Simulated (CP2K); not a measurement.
**AlBNH4F (SMILES [NH2][AlH][BH]F): AM1**

What is the vertical electron affinity of AlBNH4F at AM1? 

The calculation is run with CP2K 2026.2.

1 further run of the same task is left out (set aside as unsound or not needed). Runs told in other sessions of the task aren't counted.

## Step 1: The molecule

The species is AlBNH4F (8 atoms), meant as a singlet with charge 0. SMILES: `[NH2][AlH][BH]F`. The shape is that of a PBE0-D4/def2-TZVP optimisation. This is one conformer, not always the lowest.

Bond lengths: N1–Al2 1.770 Å, Al2–B3 2.169 Å, B3–F4 1.330 Å, N1–H5 1.008 Å, N1–H6 1.008 Å, Al2–H7 1.590 Å, B3–H8 1.208 Å. Angles: N1–Al2–B3 116.8°, Al2–B3–F4 118.5°, N1–Al2–H7 116.9°, B3–Al2–H7 126.3°, Al2–N1–H5 125.6°, Al2–N1–H6 124.3°, Al2–B3–H8 127.4°, F4–B3–H8 114.1°, H5–N1–H6 110.2°.

## Step 2: The energy at AM1

mol.inp

```
&global
  project mol
  run_type ENERGY
  print_level MEDIUM
&end

&force_eval
  method QUICKSTEP
  &dft
    charge 0
    multiplicity 1
    # Quickstep
    &qs
      method AM1
      eps_default 1.0E-10
      &se
        &coulomb
          cutoff [angstrom] 50
          rc_range [angstrom] 0
        &end
        &exchange
          cutoff [angstrom] 50
          rc_range [angstrom] 0
        &end
      &end
    &end
    # isolated system
    &poisson
      periodic NONE
      poisson_solver ANALYTIC
    &end
    &scf
      scf_guess ATOMIC
      eps_scf 1.0E-06
      max_scf 100
      added_mos 8
      &diagonalization
        algorithm STANDARD
      &end
      &mixing
        method DIRECT_P_MIXING
        alpha 0.4
      &end
    &end
    &print
      &moments
        periodic F
        reference COM
        max_moment 1
      &end
      &mo ON
        energies T
        occupation_numbers T
        ndigits 6
        &each
          qs_scf 0
        &end
        add_last NUMERIC
      &end
      &hirshfeld OFF
      &end
    &end
  &end
  &subsys
    # box in angstrom
    &cell
      abc [angstrom] 13.4 14.3 13.6
      periodic NONE
    &end
    &coord
      UNIT bohr
      N     -1.9556776     2.3394809     0.3365602
      Al     0.6772778     0.4671403     1.2037555
      B      1.5571343    -2.7185600    -1.2205741
      F      0.0417629    -3.1993063    -3.1662361
      H     -2.5804210     3.8741275     1.2744313
      H     -3.0509628     2.0097237    -1.1861811
      H      2.1720512     1.2840689     3.6777850
      H      3.3130678    -4.1645784    -1.0249874
    &end
    &topology
      &center_coordinates
      &end
    &end
  &end
&end
```

Launch:

```sh
$ OMP_NUM_THREADS=1 cp2k.psmp mol.inp > mol.out
```

Standard output:

```text
CP2K| version string:                                       CP2K version 2026.2
[...]
 GLOBAL| Method name                                                        CP2K
[...]
 GLOBAL| Run type                                                         ENERGY
[...]
                             - Atoms:                                          8
[...]
                             - Spherical basis functions:                     20
[...]
 Number of electrons:                                                         22
[...]
     1 P_Mix/Diag. 0.40E+00    0.0     0.68217012       -26.8734285026 -2.69E+01
[...]
    16 DIIS/Diag.  0.73E-07    0.0     0.00000034       -31.8980205024 -4.22E-12
  *** SCF run converged in    16 steps ***
  Core-core repulsion energy [eV]:                           1031.75747250655900
  Core Hamiltonian energy [eV]:                             -1406.46333188072367
  Two-electron integral energy [eV]:                         -986.56684156068002
  Electronic energy [eV]:                                   -1899.74675266106351
  Total energy [eV]:                                         -867.98928015450451
  Atomic reference energy [eV]:                               864.51035162722587
  Heat of formation [kcal/mol]:                               -80.22600406335832
[...]
 SE_DIPOLE| Moment [Debye]          1.14877298      -1.16345016       0.05302176
 SE_DIPOLE| Derivative [a.u.]       0.00000000       0.00000000       0.00000000
 ENERGY| Total FORCE_EVAL ( QS ) energy [hartree]            -31.898020502377783
[...]
```

Run time: 0.28 s. Hardware: 1 thread of Arm Neoverse V1, shared host.

## Step 3: The doublet anion at the same level

gas.inp

```
&GLOBAL
    PROJECT gas
    RUN_TYPE ENERGY
    PRINT_LEVEL MEDIUM
&END GLOBAL

&FORCE_EVAL
    METHOD QUICKSTEP
    &DFT
        CHARGE -1
        MULTIPLICITY 2
        UNRESTRICTED_KOHN_SHAM T
        &QS
            METHOD AM1
            EPS_DEFAULT 1.0E-10
            &SE
                &COULOMB
                    CUTOFF [angstrom] 50
                    RC_RANGE [angstrom] 0
                &END COULOMB
                &EXCHANGE
                    CUTOFF [angstrom] 50
                    RC_RANGE [angstrom] 0
                &END EXCHANGE
            &END SE
        &END QS
        &POISSON
            PERIODIC NONE
            POISSON_SOLVER ANALYTIC
        &END POISSON
        &SCF
            SCF_GUESS ATOMIC
            EPS_SCF 1.0E-06
            MAX_SCF 100
            ADDED_MOS 8
            &DIAGONALIZATION
                ALGORITHM STANDARD
            &END DIAGONALIZATION
            &MIXING
                METHOD DIRECT_P_MIXING
                ALPHA 0.4
            &END MIXING
        &END SCF
        &PRINT
            &MOMENTS
                PERIODIC F
                REFERENCE COM
                MAX_MOMENT 1
            &END MOMENTS
            &MO ON
                ENERGIES T
                OCCUPATION_NUMBERS T
                NDIGITS 6
                &EACH
                    QS_SCF 0
                &END EACH
                ADD_LAST NUMERIC
            &END MO
            &HIRSHFELD OFF
            &END HIRSHFELD
        &END PRINT
    &END DFT
    &SUBSYS
        &CELL
            ABC 13.4 14.3 13.6
            PERIODIC NONE
        &END CELL
        &COORD
            UNIT bohr
            N     -1.9556776     2.3394809     0.3365602
            Al     0.6772778     0.4671403     1.2037555
            B      1.5571343    -2.7185600    -1.2205741
            F      0.0417629    -3.1993063    -3.1662361
            H     -2.5804210     3.8741275     1.2744313
            H     -3.0509628     2.0097237    -1.1861811
            H      2.1720512     1.2840689     3.6777850
            H      3.3130678    -4.1645784    -1.0249874
        &END COORD
        &TOPOLOGY
            &CENTER_COORDINATES
            &END CENTER_COORDINATES
        &END TOPOLOGY
    &END SUBSYS
&END FORCE_EVAL
```

Launch:

```sh
$ OMP_NUM_THREADS=1 cp2k.psmp -i gas.inp > gas.out 2>&1
```

Standard output:

```text
CP2K| version string:                                       CP2K version 2026.2
[...]
 GLOBAL| Method name                                                        CP2K
[...]
 GLOBAL| Run type                                                         ENERGY
[...]
                             - Atoms:                                          8
[...]
                             - Spherical basis functions:                     20
[...]
 Number of electrons:                                                         12
[...]
     1 P_Mix/Diag. 0.40E+00    0.0     0.54174247       -27.1199848840 -2.71E+01
[...]
    63 DIIS/Diag.  0.67E-06    0.0     0.00000089       -31.8926232062 -3.65E-11
  *** SCF run converged in    63 steps ***
  Core-core repulsion energy [eV]:                           1031.75747250655900
  Core Hamiltonian energy [eV]:                             -1428.28842027590917
  Two-electron integral energy [eV]:                         -942.62292897149825
  Electronic energy [eV]:                                   -1899.59988476165813
  Total energy [eV]:                                         -867.84241225509925
  Atomic reference energy [eV]:                               864.51035162722587
  Heat of formation [kcal/mol]:                               -76.83914957581142
[...]
 SE_DIPOLE| Moment [Debye]          3.68829433      -2.33523300       1.38127735
 SE_DIPOLE| Derivative [a.u.]       0.00000000       0.00000000       0.00000000
 ENERGY| Total FORCE_EVAL ( QS ) energy [hartree]            -31.892623206151338
[...]
```

Wall time 0.38 s (1 thread of Arm Neoverse V1, shared host).

## Step 4: Summary of results

Level: AM1.

| quantity | value |
| --- | --- |
| singlet AlBNH4F: total energy | -31.89802 Eh |
| singlet AlBNH4F: dipole moment | 1.64 D |
| singlet AlBNH4F: HOMO energy | -9.24 eV |
| singlet AlBNH4F: LUMO energy | -0.42 eV |
| singlet AlBNH4F: HOMO–LUMO gap | 8.82 eV |
| singlet AlBNH4F: heat of formation | -80.2 kcal/mol |
| doublet anion: total energy | -31.89262 Eh |
| doublet anion: HOMO energy (highest over α and β) | -0.14 eV |
| doublet anion: LUMO energy (lowest over α and β) | 4.97 eV |
| doublet anion: heat of formation | -76.8 kcal/mol |
| vertical electron affinity (to the doublet anion) | -0.147 eV |

What this shows: The anion lies 0.15 eV (3.4 kcal/mol) above the neutral: the electron isn't bound at this level.
